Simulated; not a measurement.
Task: a comparison of dispersion corrections of CH3B2FO, SMILES BB1OC1F, with the DFT code, driven from Python. Give the script and its output.

```json
{"atom": "B", "x (Å)": "-0.7495", "y (Å)": "0.3287", "z (Å)": "1.4400"}
{"atom": "B", "x (Å)": "0.1588", "y (Å)": "0.3612", "z (Å)": "0.0792"}
{"atom": "O", "x (Å)": "0.5231", "y (Å)": "0.8845", "z (Å)": "-1.2837"}
{"atom": "C", "x (Å)": "0.6653", "y (Å)": "-0.4719", "z (Å)": "-1.1704"}
{"atom": "F", "x (Å)": "1.8911", "y (Å)": "-0.9611", "z (Å)": "-1.1399"}
{"atom": "H", "x (Å)": "-1.2650", "y (Å)": "1.4037", "z (Å)": "1.8117"}
{"atom": "H", "x (Å)": "-0.9946", "y (Å)": "-0.6330", "z (Å)": "2.0042"}
{"atom": "H", "x (Å)": "-0.1371", "y (Å)": "-0.9692", "z (Å)": "-1.7970"}
```

`ch3b2fo.py`
```python
"""Dispersion corrections for CH3B2FO."""

from dataclasses import dataclass
import warnings

import dft as az


@dataclass(frozen=True)
class RunConfig:
    basis_set: str = "def2-SVP"


settings = RunConfig()

GEOMETRY = """
B    -0.74950    0.32870    1.44000
B     0.15880    0.36120    0.07920
O     0.52310    0.88450   -1.28370
C     0.66530   -0.47190   -1.17040
F     1.89110   -0.96110   -1.13990
H    -1.26500    1.40370    1.81170
H    -0.99460   -0.63300    2.00420
H    -0.13710   -0.96920   -1.79700
"""

warnings.simplefilter("ignore", az.DeckWarning)

mol = az.Crystal.molecule()
for line in GEOMETRY.strip().splitlines():
    symbol, *xyz = line.split()
    mol = mol.atom(symbol, [float(v) for v in xyz])

calculation = mol.calculation().basis(gaussian=settings.basis_set)
for name in ["pbe", "pbe0"]:
    for correction in ("d3bj", "d4"):
        summary = calculation.functional(name, dispersion=correction).run(threads=1).report
        print(f"{name:8s} {correction:5s} total {summary['free_energy_ev']:.5f} eV, of which dispersion {1000 * summary['dispersion']['energy']['ev']:.2f} meV")
```

Running `python ch3b2fo.py` prints:
```text
pbe      d3bj  total -7185.77524 eV, of which dispersion -111.26 meV
pbe      d4    total -7185.78097 eV, of which dispersion -117.00 meV
pbe0     d3bj  total -7186.07152 eV, of which dispersion -95.48 meV
pbe0     d4    total -7186.07382 eV, of which dispersion -97.78 meV
```

Reading the output:
- These settings explore the input space; basis and method may be short of convergence.
- The geometry is a force-field or estimated start, not a minimum of this method, and the basis set is short of its limit. D4 holds the three-body term, and d3bj doesn't.
- Hardware and time: 7 s on 1 thread of Arm Neoverse V2, on a shared host, peak memory 0.21 GiB.
